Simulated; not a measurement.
**Ga3SbAs2: a trial structure relaxed**

Aim: relax a trial structure of Ga3SbAs2 and see where it ends.

Computed with an electronic-structure code (DFT PBE, scalar-relativistic, plane waves, PAW, unless a step's input says otherwise).

1 further run of the same task is left out (it didn't finish).

## Step 1: Starting point

Symmetry: I-4m2, No. 119, tetragonal system. The conventional cell has a = 3.977 Å, b = 3.977 Å, c = 16.875 Å, α = 90.00°, β = 90.00°, γ = 90.00°. Ga (site symmetry 2mm) has 2 Sb at 2.44 Å and 2 As at 2.44 Å as nearest neighbours. Around Ga (site symmetry -4m2) lie 4 As at 2.44 Å. Sb (site symmetry -4m2) has 4 Ga at 2.44 Å as nearest neighbours. As (site symmetry 2mm) is surrounded by 4 Ga at 2.44 Å.

Structure file:

```
Ga Sb As
1.0
    -1.98874    1.98874    8.43749
     1.98874   -1.98874    8.43749
     1.98874    1.98874   -8.43749
Ga Sb As
3 1 2
Direct
  0.66667 0.66667 0.00000
  0.33333 0.33333 0.00000
  0.00000 0.00000 0.00000
  0.25000 0.75000 0.50000
  0.91667 0.41667 0.50000
  0.58333 0.08333 0.50000
```

The start is an ordering of an alloy on its end members' structure types: elements ordered on the sites of the GaAs type, As/Sb on As (I-4m2, No. 119).

## Step 2: A first look at the guess

input.yaml

```yaml
crystal:
  lattice:
    - [-1.98873659, 1.98873659, 8.43749476]
    - [1.98873659, -1.98873659, 8.43749476]
    - [1.98873659, 1.98873659, -8.43749476]
  atoms:
    - { symbol: Ga, position: [0.66666667, 0.66666667, 0.0] }
    - { symbol: Ga, position: [0.33333333, 0.33333333, 0.0] }
    - { symbol: Ga, position: [0.0, 0.0, 0.0] }
    - { symbol: Sb, position: [0.25, 0.75, 0.5] }
    - { symbol: As, position: [0.91666667, 0.41666667, 0.5] }
    - { symbol: As, position: [0.58333333, 0.08333333, 0.5] }
basis:
  ecutwfc: 420
kpoints:
  mp_grid: { grid: [6, 6, 6] }
hamiltonian:
  xc: pbe
scf:
  occupations: { method: gaussian, width: 0.1 }
  lower_state_search: "off"
output:
  forces: true
  stress: true
  eigenvalues: true
```

The run is started by

```sh
$ dft run input.yaml --threads 1 --pin off --max-ram 2560MiB --backend cpu --events-out ev --progress --plain --runs-dir out
```

Log (excerpt; [...] marks lines left out):

```text
Warning: RAYON_NUM_THREADS=1 ignored (pool sized by the plan → 1); use --threads N
[...]
Pseudopotentials: kind: paw
Pseudopotential: Ga, paw, valence charge 13, recommended cutoff 420 eV (normal), Ga.paw
Pseudopotential: Sb, paw, valence charge 15, recommended cutoff 420 eV (normal), Sb.paw
Pseudopotential: As, paw, valence charge 15, recommended cutoff 420 eV (normal), As.paw
Functional definition: PBE
[...]
Crystal: 6 atoms, lattice volume = 133.484 Å³
Basis set: ecut = 420 eV, 2625 PW (Γ), FFT grids on a1+a3, a2+a3, a3, exchange–correlation on 54×54×120 points (8 copies of the dense FFT grid, shifted against one another)
Bands: 51, of which v1, the nominal top of the filled ones, is band 42 counted from 1 (41 counted from 0)
[...]
SCF converged after 8 iterations
Free energy (F): -27546.480051 eV
[...]
E sigma→0 (E₀):  -27546.480051 eV
Fermi energy:    9.855580 eV
[...]
--- Forces (eV/Å), atoms counted from 1 ---
  atom   1  Ga    -0.00000000    -0.00000000    -1.79485554
  atom   2  Ga    -0.00000000    -0.00000000     1.79485554
  atom   3  Ga    -0.00000000    -0.00000000     0.00000000
  atom   4  Sb     0.00000000     0.00000000    -0.00000000
  atom   5  As     0.00000000     0.00000000     0.15118202
  atom   6  As     0.00000000     0.00000000    -0.15118202
[...]
--- Stress (GPa, compression-positive) ---
       12.177383       0.000000       0.000000
        0.000000      12.177383       0.000000
        0.000000       0.000000      11.627313
  P = ⅓ Tr σ = 11.9940 GPa (119.940 kbar)
--- Band table (eV; the first three rows and the last of 30) ---
[...]
```

Wall time 11 s (1 thread of Intel Xeon 6975P-C (Granite Rapids), shared host); peak memory 0.5 GiB.

Read-out: pressure 12.0 GPa, largest force 1.79 eV/Å, gap on this mesh 0.85 eV. A guess like this is first relaxed loosely on the coarse mesh.

## Step 3: A loose first relaxation

input.yaml, as its differences from that of step 2:

```diff
@@ -25 +25,6 @@
   eigenvalues: true
+relax:
+  adjacent_minimum: "off"
+  f_tol: 0.04
+  max_steps: 70
+  cell: { stress_tol: 0.4 }
```

The run is started by

```sh
$ dft run input.yaml --threads 1 --pin off --max-ram 2560MiB --backend cpu --events-out ev --progress --plain --runs-dir out
```

Log:

```text
Warning: RAYON_NUM_THREADS=1 ignored (pool sized by the plan → 1); use --threads N
basis.fft_grid_basis auto: the FFT boxes are laid along the combinations [[1, 0, 1], [0, 1, 1], [0, 0, 1]] of the cell's own vectors, 3.977, 3.977 and 8.894 Å long. The dense box has 27×27×60 points. Along the cell's own vectors, as sized, it would have 60×60×60, 4.94 times as many. Of the 8 symmetry operations that the crystal satisfies within crystal.symmetry.tolerance (time reversal apart; of a slab, those that keep its plane) the dense box along the cell's own vectors carries 8, and the one as laid loses 6 of those. basis.fft_grid_basis: typed keeps the cell's own vectors: state it where this run's energies or levels are differenced outside the engine with another run's, or held beside a run that keeps those vectors.
Engine: dft, x86_64-unknown-linux-gnu
Pseudopotentials: kind: paw
Pseudopotential: Ga, paw, valence charge 13, recommended cutoff 420 eV (normal), Ga.paw
Pseudopotential: Sb, paw, valence charge 15, recommended cutoff 420 eV (normal), Sb.paw
Pseudopotential: As, paw, valence charge 15, recommended cutoff 420 eV (normal), As.paw
Functional definition: PBE
  parameter kappa = 0.804
  parameter beta = 0.06672455060314922
  exchange = pbe_x(kappa = kappa, mu = beta*pi^2/3)
  correlation = pbe_c(beta = beta)
Crystal: 6 atoms, lattice volume = 133.484 Å³
Basis set: ecut = 420 eV, 2625 PW (Γ), FFT grids on a1+a3, a2+a3, a3, exchange–correlation on 54×54×120 points (8 copies of the dense FFT grid, shifted against one another)
Bands: 51, of which v1, the nominal top of the filled ones, is band 42 counted from 1 (41 counted from 0)
Symmetry: 8 space group operations
Space group: I-4m2 (ITA 119), of the structure as read, at distance tolerance 5.1e-5 Å
k-points: 30 of 216 (time reversal used)
Non-local potential: Ga, projectors of the file, l = 0: 2, l = 1: 2, l = 2: 3, l = 3: 1
Non-local potential: Sb, projectors of the file, l = 0: 2, l = 1: 2, l = 2: 2, l = 3: 2
Non-local potential: As, projectors of the file, l = 0: 2, l = 1: 2, l = 2: 3, l = 3: 1
PAW form: soft (Blöchl's): semilocal exchange-correlation on the pseudo side does not see the compensation charge
PAW one-centre angular grid: Ga, 590 points (default); XC on 64 Gauss nodes
PAW one-centre angular grid: Sb, 590 points (default); XC on 64 Gauss nodes
PAW one-centre angular grid: As, 590 points (default); XC on 64 Gauss nodes
Initial density: superposition of atomic densities (neutral atoms: chi_scale 0, normalization atom), corrected by the library's trained network
Initial wavefunctions: pseudopotential atomic-orbital guess
Functional: x = pbe(κ = 0.804, μ = 0.2195149727645171), c = pbe(β = 0.06672455060314922)
SCF iter   1: F=—  HF=-27546.485702 eV  |F-HF|=—  |Δ(HF+E_count)|=         —  Δρ=1.62e-3  dr2=6.42e-3  ethr=1.77e-3  ⟨swp⟩=7.1  Hψ=5939  notcnv=0  defer=2
preconditioner: auto → Resta (q_TF=auto, 2.526 Å⁻¹)  ε∞=3.5  [insulator: Δε(μ)=0.847 eV  Ē_g=14.794 eV  σ=0.100 eV  W_gap=1.00  n_scr=42 (ndim 8)  ℏωp=23.6 eV  f_vac=0.062  D(μ)=0.00/eV (n_scr^D=0)  ε∞_Penn≈3.5]
SCF iter   2: F=—  HF=-27546.480266 eV  |F-HF|=—  |Δ(HF+E_count)|=   5.44e-3  Δρ=9.66e-4  dr2=1.36e-3  ethr=7.65e-6  ⟨swp⟩=2.0  Hψ=2717  notcnv=0  defer=2
SCF iter   3: F=—  HF=-27546.480010 eV  |F-HF|=—  |Δ(HF+E_count)|=   2.56e-4  Δρ=3.88e-4  dr2=3.24e-4  ethr=1.62e-6  ⟨swp⟩=2.1  Hψ=2249  notcnv=0  defer=2
SCF iter   4: F=—  HF=-27546.480035 eV  |F-HF|=—  |Δ(HF+E_count)|=   2.52e-5  Δρ=1.52e-4  dr2=4.38e-5  ethr=3.85e-7  ⟨swp⟩=2.2  Hψ=2242  notcnv=0  defer=2
SCF iter   5: F=—  HF=-27546.480040 eV  |F-HF|=—  |Δ(HF+E_count)|=   4.49e-6  Δρ=6.41e-5  dr2=8.01e-6  ethr=5.21e-8  ⟨swp⟩=2.0  Hψ=2417  notcnv=0  defer=2
SCF iter   6: F=—  HF=-27546.480050 eV  |F-HF|=—  |Δ(HF+E_count)|=   1.00e-5  Δρ=1.74e-5  dr2=4.74e-7  ethr=9.53e-9  ⟨swp⟩=2.0  Hψ=2267  notcnv=0  defer=2
SCF iter   7: F=—  HF=-27546.480051 eV  |F-HF|=—  |Δ(HF+E_count)|=   8.13e-7  Δρ=8.32e-6  dr2=8.12e-8  ethr=1.19e-10  ⟨swp⟩=9.8  Hψ=7633  notcnv=0
SCF iter   8: F=-27546.480051 eV  HF=-27546.480051 eV  |F-HF|=1.77e-9  |Δ(HF+E_count)|=   2.71e-9  Δρ=3.05e-6  dr2=1.07e-8  ethr=9.66e-11  ⟨swp⟩=4.2  Hψ=5439  notcnv=0
SCF 1 converged in 8 iterations: F = -27546.480051 eV  dr2 = 1.07e-8
relax step   1: F+E_penalty+E_count = -27546.48005071 eV  Δ(F+E_penalty+E_count) = +0.000e0 eV  max|allowed force component| = 1.795e0 eV/Å  Δτ_max = 0.0000 Å  P = +11.994 GPa  Ω = 133.484 Å³  (8 SCF iters, dr2 threshold 1.00e-7 eV, accepted)
Crystal: 6 atoms, lattice volume = 152.625 Å³
Basis set: ecut = 420 eV, 2985 PW (Γ), FFT grids on a1+a3, a2+a3, a3, exchange–correlation on 54×54×120 points (8 copies of the dense FFT grid, shifted against one another)
Initial density: handed on by an earlier stage of this run
Initial wavefunctions: those handed on with the density
iter 1 solved again at ethr=1.70e-4 eV; its pass at ethr=3.10e-3 eV (dr2=1.43e-1 eV) is discarded
SCF iter   1: F=—  HF=-27547.335020 eV  |F-HF|=—  |Δ(HF+E_count)|=         —  Δρ=1.51e-2  dr2=1.42e-1  ethr=1.70e-4  ⟨swp⟩=1.6  Hψ=8784  notcnv=0
preconditioner: auto → Resta (q_TF=auto, 2.470 Å⁻¹)  ε∞=3.4  [insulator: Δε(μ)=0.438 eV  Ē_g=14.253 eV  σ=0.100 eV  W_gap=0.62  n_scr=42 (ndim 8)  ℏωp=22.1 eV  f_vac=0.119  D(μ)=0.18/eV (n_scr^D=0)  ε∞_Penn≈3.4]
SCF iter   2: F=—  HF=-27547.328952 eV  |F-HF|=—  |Δ(HF+E_count)|=   6.07e-3  Δρ=7.65e-3  dr2=4.45e-2  ethr=1.69e-4  ⟨swp⟩=2.0  Hψ=2179  notcnv=0
SCF iter   3: F=—  HF=-27547.339337 eV  |F-HF|=—  |Δ(HF+E_count)|=   1.04e-2  Δρ=1.48e-3  dr2=3.39e-3  ethr=5.29e-5  ⟨swp⟩=2.0  Hψ=2602  notcnv=0
SCF iter   4: F=—  HF=-27547.338403 eV  |F-HF|=—  |Δ(HF+E_count)|=   9.33e-4  Δρ=8.33e-4  dr2=1.15e-3  ethr=4.03e-6  ⟨swp⟩=2.0  Hψ=2371  notcnv=0
SCF iter   5: F=—  HF=-27547.339245 eV  |F-HF|=—  |Δ(HF+E_count)|=   8.41e-4  Δρ=1.83e-4  dr2=1.46e-4  ethr=1.36e-6  ⟨swp⟩=2.0  Hψ=2191  notcnv=0
SCF iter   6: F=—  HF=-27547.339349 eV  |F-HF|=—  |Δ(HF+E_count)|=   1.05e-4  Δρ=8.29e-5  dr2=1.57e-5  ethr=1.74e-7  ⟨swp⟩=2.0  Hψ=2341  notcnv=0
SCF iter   7: F=—  HF=-27547.339375 eV  |F-HF|=—  |Δ(HF+E_count)|=   2.55e-5  Δρ=4.89e-5  dr2=2.85e-6  ethr=1.87e-8  ⟨swp⟩=2.0  Hψ=2791  notcnv=0
SCF iter   8: F=-27547.339375 eV  HF=-27547.339374 eV  |F-HF|=2.39e-7  |Δ(HF+E_count)|=   4.31e-7  Δρ=1.53e-5  dr2=3.44e-7  ethr=7.14e-10  ⟨swp⟩=8.9  Hψ=8026  notcnv=0
SCF 2 converged in 8 iterations: F = -27547.339375 eV  dr2 = 3.44e-7
relax step   2: F+E_penalty+E_count = -27547.33937468 eV  Δ(F+E_penalty+E_count) = -8.593e-1 eV  max|allowed force component| = 4.668e-1 eV/Å  Δτ_max = 0.1913 Å  P = +0.636 GPa  Ω = 152.625 Å³  energy of the carried Pulay correction = -4.395e-3 eV  (8 SCF iters, dr2 threshold 6.00e-7 eV, accepted)
Crystal: 6 atoms, lattice volume = 155.276 Å³
Basis set: ecut = 420 eV, 3009 PW (Γ), FFT grids on a1+a3, a2+a3, a3, exchange–correlation on 54×54×120 points (8 copies of the dense FFT grid, shifted against one another)
iter 1 solved again at ethr=1.47e-5 eV; its pass at ethr=3.10e-3 eV (dr2=1.23e-2 eV) is discarded
SCF iter   1: F=—  HF=-27547.375701 eV  |F-HF|=—  |Δ(HF+E_count)|=         —  Δρ=4.81e-3  dr2=1.22e-2  ethr=1.47e-5  ⟨swp⟩=2.1  Hψ=7823  notcnv=0
preconditioner: auto → Resta (q_TF=auto, 2.463 Å⁻¹)  ε∞=3.4  [insulator: Δε(μ)=0.482 eV  Ē_g=14.141 eV  σ=0.100 eV  W_gap=0.63  n_scr=42 (ndim 8)  ℏωp=21.9 eV  f_vac=0.098  D(μ)=0.18/eV (n_scr^D=0)  ε∞_Penn≈3.4]
SCF iter   2: F=—  HF=-27547.374441 eV  |F-HF|=—  |Δ(HF+E_count)|=   1.26e-3  Δρ=2.51e-3  dr2=3.54e-3  ethr=1.45e-5  ⟨swp⟩=1.0  Hψ=1530  notcnv=0
SCF iter   3: F=—  HF=-27547.374709 eV  |F-HF|=—  |Δ(HF+E_count)|=   2.68e-4  Δρ=2.85e-4  dr2=1.68e-4  ethr=4.21e-6  ⟨swp⟩=2.0  Hψ=2224  notcnv=0
SCF iter   4: F=—  HF=-27547.374712 eV  |F-HF|=—  |Δ(HF+E_count)|=   3.54e-6  Δρ=1.63e-4  dr2=4.04e-5  ethr=2.00e-7  ⟨swp⟩=2.0  Hψ=2791  notcnv=0
SCF iter   5: F=—  HF=-27547.374699 eV  |F-HF|=—  |Δ(HF+E_count)|=   1.35e-5  Δρ=6.43e-5  dr2=1.28e-5  ethr=4.81e-8  ⟨swp⟩=2.5  Hψ=2381  notcnv=0
SCF iter   6: F=—  HF=-27547.374701 eV  |F-HF|=—  |Δ(HF+E_count)|=   1.94e-6  Δρ=2.74e-5  dr2=1.50e-6  ethr=1.52e-8  ⟨swp⟩=2.0  Hψ=1868  notcnv=0
SCF iter   7: F=-27547.374702 eV  HF=-27547.374702 eV  |F-HF|=5.24e-8  |Δ(HF+E_count)|=   1.24e-6  Δρ=7.27e-6  dr2=1.35e-7  ethr=7.14e-10  ⟨swp⟩=7.3  Hψ=7405  notcnv=0
SCF 3 converged in 7 iterations: F = -27547.374702 eV  dr2 = 1.35e-7
relax step   3: F+E_penalty+E_count = -27547.37470197 eV  Δ(F+E_penalty+E_count) = -3.533e-2 eV  max|allowed force component| = 3.263e-2 eV/Å  Δτ_max = 0.0614 Å  P = -0.283 GPa  Ω = 155.276 Å³  energy of the carried Pulay correction = -4.958e-3 eV  (7 SCF iters, dr2 threshold 6.00e-7 eV, accepted)
Basis set: ecut = 420 eV, 3009 PW (Γ), FFT grids on a1+a3, a2+a3, a3, exchange–correlation on 60×60×128 points (8 copies of the dense FFT grid, shifted against one another)
Initial wavefunctions: pseudopotential atomic-orbital guess (no wavefunctions were taken with the density)
iter 1 solved again at ethr=5.40e-7 eV; its pass at ethr=3.10e-3 eV (dr2=4.54e-4 eV) is discarded
SCF iter   1: F=—  HF=-27547.341930 eV  |F-HF|=—  |Δ(HF+E_count)|=         —  Δρ=1.18e-3  dr2=7.81e-5  ethr=5.40e-7  ⟨swp⟩=3.0  Hψ=9002  notcnv=0
preconditioner: auto → Resta (q_TF=auto, 2.463 Å⁻¹)  ε∞=3.4  [insulator: Δε(μ)=0.493 eV  Ē_g=14.144 eV  σ=0.100 eV  W_gap=0.63  n_scr=42 (ndim 8)  ℏωp=21.9 eV  f_vac=0.094  D(μ)=0.18/eV (n_scr^D=0)  ε∞_Penn≈3.4]
SCF iter   2: F=—  HF=-27547.370510 eV  |F-HF|=—  |Δ(HF+E_count)|=   2.86e-2  Δρ=5.98e-4  dr2=1.44e-5  ethr=9.29e-8  ⟨swp⟩=2.3  Hψ=1902  notcnv=0
SCF iter   3: F=—  HF=-27547.380043 eV  |F-HF|=—  |Δ(HF+E_count)|=   9.53e-3  Δρ=1.21e-4  dr2=1.76e-6  ethr=1.71e-8  ⟨swp⟩=2.3  Hψ=1979  notcnv=0
SCF iter   4: F=—  HF=-27547.380425 eV  |F-HF|=—  |Δ(HF+E_count)|=   3.82e-4  Δρ=2.07e-5  dr2=4.67e-7  ethr=2.10e-9  ⟨swp⟩=2.0  Hψ=2791  notcnv=0
SCF iter   5: F=—  HF=-27547.380430 eV  |F-HF|=—  |Δ(HF+E_count)|=   4.74e-6  Δρ=5.91e-6  dr2=1.10e-7  ethr=5.56e-10  ⟨swp⟩=2.0  Hψ=2785  notcnv=0
SCF iter   6: F=—  HF=-27547.380430 eV  |F-HF|=—  |Δ(HF+E_count)|=   2.18e-7  Δρ=2.28e-6  dr2=1.50e-8  ethr=1.31e-10  ⟨swp⟩=2.0  Hψ=2341  notcnv=0
SCF iter   7: F=-27547.380430 eV  HF=-27547.380430 eV  |F-HF|=4.72e-9  |Δ(HF+E_count)|=   1.82e-8  Δρ=8.28e-7  dr2=1.50e-9  ethr=4.57e-12  ⟨swp⟩=5.4  Hψ=5789  notcnv=0
SCF 4 converged in 7 iterations: F = -27547.380430 eV  dr2 = 1.50e-9
relax step   4: F+E_penalty+E_count = -27547.38042986 eV  Δ(F+E_penalty+E_count) = -5.728e-3 eV  max|allowed force component| = 3.286e-2 eV/Å  Δτ_max = 0.0000 Å  P = -0.253 GPa  Ω = 155.276 Å³  stress off target by 2.97e-1 GPa  SCF on the basis re-selected at this cell (its energy is not comparable with the rows above)  (7 SCF iters)
basis re-selected at this cell: Δ(F+E_penalty+E_count) = -5.728e-3 eV, ΔP = +0.030 GPa vs the last step (what re-selecting the basis moved, of the pressure what is left beyond the Pulay correction that the steps carried, after the strain that the cell walked since its last selection, with what the two solves' SCF thresholds leave and, on support functions, any second-order correction that the steps lacked; it is no measure of the basis error at this ecutwfc). The dense FFT grid was sized anew with the basis: this SCF ran on 30×30×64 points, the steps before it on 27×27×60, so part of this shift can come from that change (see relax.cell in the input reference). This SCF's stress stands 2.97e-1 GPa from its target on what of the cell is left free (relax.cell.stress_tol is 4.00e-1 GPa) and its largest allowed force component is 3.29e-2 eV/Å (relax.f_tol is 4.00e-2 eV/Å): within both
SCF converged after 7 iterations
Free energy (F): -27547.380430 eV
Harris-Foulkes:  -27547.380430 eV  (|F-HF|=4.72e-9)
Internal energy: -27547.379537 eV  (E = F + TS)
E sigma→0 (E₀):  -27547.379983 eV
Entropy (-TS):   -0.000893 eV (-0.149 meV/atom)
Fermi energy:    7.432885 eV
--- Per-component energies (eV) ---
  E_band       = -935.753028
  E_kinetic    = 757.852054
  E_local      = -12039.309245  (includes V_loc(G=0)·N_el)
  E_nonlocal   = 295.657657
  E_hartree    = 5871.525475
  E_xc         = -502.167163
  E_vxc        = -426.094311  (∫ρ·V_xc dr)
  E_paw        = -14213.749296  (= ΣΔE_a)
  E_vpaw       = -1266.912590  (= ΣTr[D̂ρ^β])
  E_aug_tail   = -0.000295  (compensation charges beyond the density's cutoff)
  E_ewald      = -7717.188724
  E_smearing   = -0.000893  (= −TS)
  E_closure    = -0.000000  (closes the sum)
  Σ components = -27547.380430   (vs F -27547.380430, Δ=0.00e0)
--- Forces (eV/Å), atoms counted from 1 ---
  atom   1  Ga    -0.00000000     0.00000000    -0.01497822
  atom   2  Ga    -0.00000000     0.00000000     0.01497822
  atom   3  Ga    -0.00000000     0.00000000    -0.00000000
  atom   4  Sb     0.00000000     0.00000000     0.00000000
  atom   5  As     0.00000000     0.00000000     0.03285929
  atom   6  As     0.00000000    -0.00000000    -0.03285929
  max |Σ_I F_I| component: 1.16e-17 eV/Å
--- Stress (GPa, compression-positive) ---
       -0.296790       0.000000       0.000000
        0.000000      -0.296790       0.000000
        0.000000       0.000000      -0.165221
  P = ⅓ Tr σ = -0.2529 GPa (-2.529 kbar)
--- Band table (eV; the first three rows and the last of 30) ---
  k-point 0: bands = ["-27.9319", "-27.9316", "-27.9293", "-27.9293", "-27.9257", "-27.9257", "-27.9237", "-27.9233", "-27.9207", "-27.9205", "-21.0482", "-21.0482", "-21.0437", "-21.0347", "-21.0206", "-7.5492", "-7.4898", "-7.4898", "-7.4736", "-7.4595", "-7.4414", "-7.4305", "-7.4179", "-7.4179", "-7.4074", "-7.4074", "-7.3851", "-7.3802", "-7.3705", "-7.3702", "-4.7470", "-3.5715", "-2.7077", "1.9667", "2.2904", "4.9786", "4.9786", "5.4614", "5.4614", "7.1674", "7.3293", "7.4094", "7.4094", "8.6314", "8.7527", "9.6026", "10.0229", "10.7348", "10.7348", "10.7600", "13.9778"]
  k-point 1: bands = ["-27.9316", "-27.9314", "-27.9294", "-27.9292", "-27.9259", "-27.9256", "-27.9237", "-27.9234", "-27.9206", "-27.9204", "-21.0487", "-21.0487", "-21.0410", "-21.0337", "-21.0214", "-7.5455", "-7.5110", "-7.4865", "-7.4638", "-7.4552", "-7.4356", "-7.4345", "-7.4249", "-7.4170", "-7.4114", "-7.4084", "-7.3810", "-7.3787", "-7.3730", "-7.3724", "-4.3961", "-3.3891", "-2.4375", "1.5918", "1.8278", "4.1839", "4.4396", "4.6116", "5.3337", "5.6214", "6.4148", "6.4591", "9.3816", "9.9589", "10.0909", "10.4801", "10.5239", "11.2706", "11.8362", "12.1736", "12.2661"]
  k-point 2: bands = ["-27.9310", "-27.9309", "-27.9297", "-27.9291", "-27.9263", "-27.9255", "-27.9238", "-27.9237", "-27.9203", "-27.9202", "-21.0497", "-21.0496", "-21.0357", "-21.0317", "-21.0229", "-7.5480", "-7.5409", "-7.4727", "-7.4687", "-7.4512", "-7.4427", "-7.4250", "-7.4236", "-7.4140", "-7.4059", "-7.4040", "-7.3808", "-7.3803", "-7.3741", "-7.3737", "-3.5077", "-3.0377", "-1.7875", "1.0794", "1.0855", "2.1184", "3.6964", "3.7538", "5.2614", "5.3110", "5.5757", "5.5807", "8.7657", "9.2620", "9.4126", "9.7760", "12.6128", "12.7305", "13.7285", "13.8693", "13.9186"]
  k-point 29: bands = ["-27.9319", "-27.9316", "-27.9293", "-27.9293", "-27.9257", "-27.9257", "-27.9237", "-27.9233", "-27.9207", "-27.9205", "-21.0482", "-21.0482", "-21.0437", "-21.0346", "-21.0206", "-7.5506", "-7.4895", "-7.4895", "-7.4598", "-7.4583", "-7.4559", "-7.4305", "-7.4205", "-7.4205", "-7.4051", "-7.4051", "-7.3846", "-7.3803", "-7.3708", "-7.3699", "-4.5899", "-4.0301", "-2.1928", "0.7996", "4.3945", "4.7178", "4.7620", "4.7620", "6.1082", "6.1082", "6.7450", "6.7450", "8.6236", "8.7534", "9.1946", "9.6843", "9.8066", "10.5885", "11.9877", "11.9877", "12.3329"]
--- Relaxed structure (3 steps of the walk, 3 accepted, 1 SCFs on fresh bases) ---
  F+E_penalty+E_count = -27547.38042986 eV   max|allowed force component| = 3.286e-2 eV/Å   (the final SCF, on the basis selected at the relaxed cell)
  cell:  # Å, volume = 155.2763 Å³
    - [-2.09627815130114, 2.09627815130114, 8.833795454372442]
    - [2.09627815130114, -2.09627815130114, 8.833795454372442]
    - [2.09627815130114, 2.09627815130114, -8.833795454372442]
  atoms:
    - { symbol: Ga, position: [0.6589726743545404, 0.6589726743545404, -2.566108728799402e-33] }
    - { symbol: Ga, position: [0.3410273256454595, 0.3410273256454595, -4.562476952553061e-33] }
    - { symbol: Ga, position: [3.426616401590131e-19, 3.426616401590134e-19, 3.7122721483614905e-34] }
    - { symbol: Sb, position: [0.25, 0.75, 0.5] }
    - { symbol: As, position: [0.9203861967265203, 0.4203861967265203, 0.5] }
    - { symbol: As, position: [0.5796138032734797, 0.0796138032734797, 0.5] }
```

It took 47 s on 1 thread of Intel Xeon 6975P-C (Granite Rapids), shared host; peak memory 0.55 GiB.

Step by step:

| step | energy from step 1 (eV/cell) | largest force component (eV/Å) | pressure (GPa) | volume (Å³) |
| --- | --- | --- | --- | --- |
| 1 | 0.0000 | 1.7949 | 11.99 | 133.48 |
| 2 | -0.8593 | 0.4668 | 0.64 | 152.62 |
| 3 | -0.8947 | 0.0326 | -0.28 | 155.28 |
| 4 | -0.9004 | 0.0329 | -0.25 | 155.28 |

Step 1 is the start. Step 4 repeats the geometry before it on a plane-wave basis chosen anew for that cell, so its energy need not be comparable with the rows above.

Lengths and angles in the start's conventional setting:

|  | before | after | change |
| --- | --- | --- | --- |
| a (Å) | 3.977 | 4.193 | +5.4 % |
| b (Å) | 3.977 | 4.193 | +5.4 % |
| c (Å) | 16.875 | 17.668 | +4.7 % |
| volume (Å³/atom) | 22.25 | 25.88 | +16.3 % |
| shortest distance (Å) | 2.436 | 2.522 | +3.5 % |
| space group (0.01 Å) | I-4m2 | I-4m2 | same |

Forces and stress were held to the start's 8 operations: a distortion of lower symmetry was not tested.

(Part 1 of 2 ends here.)
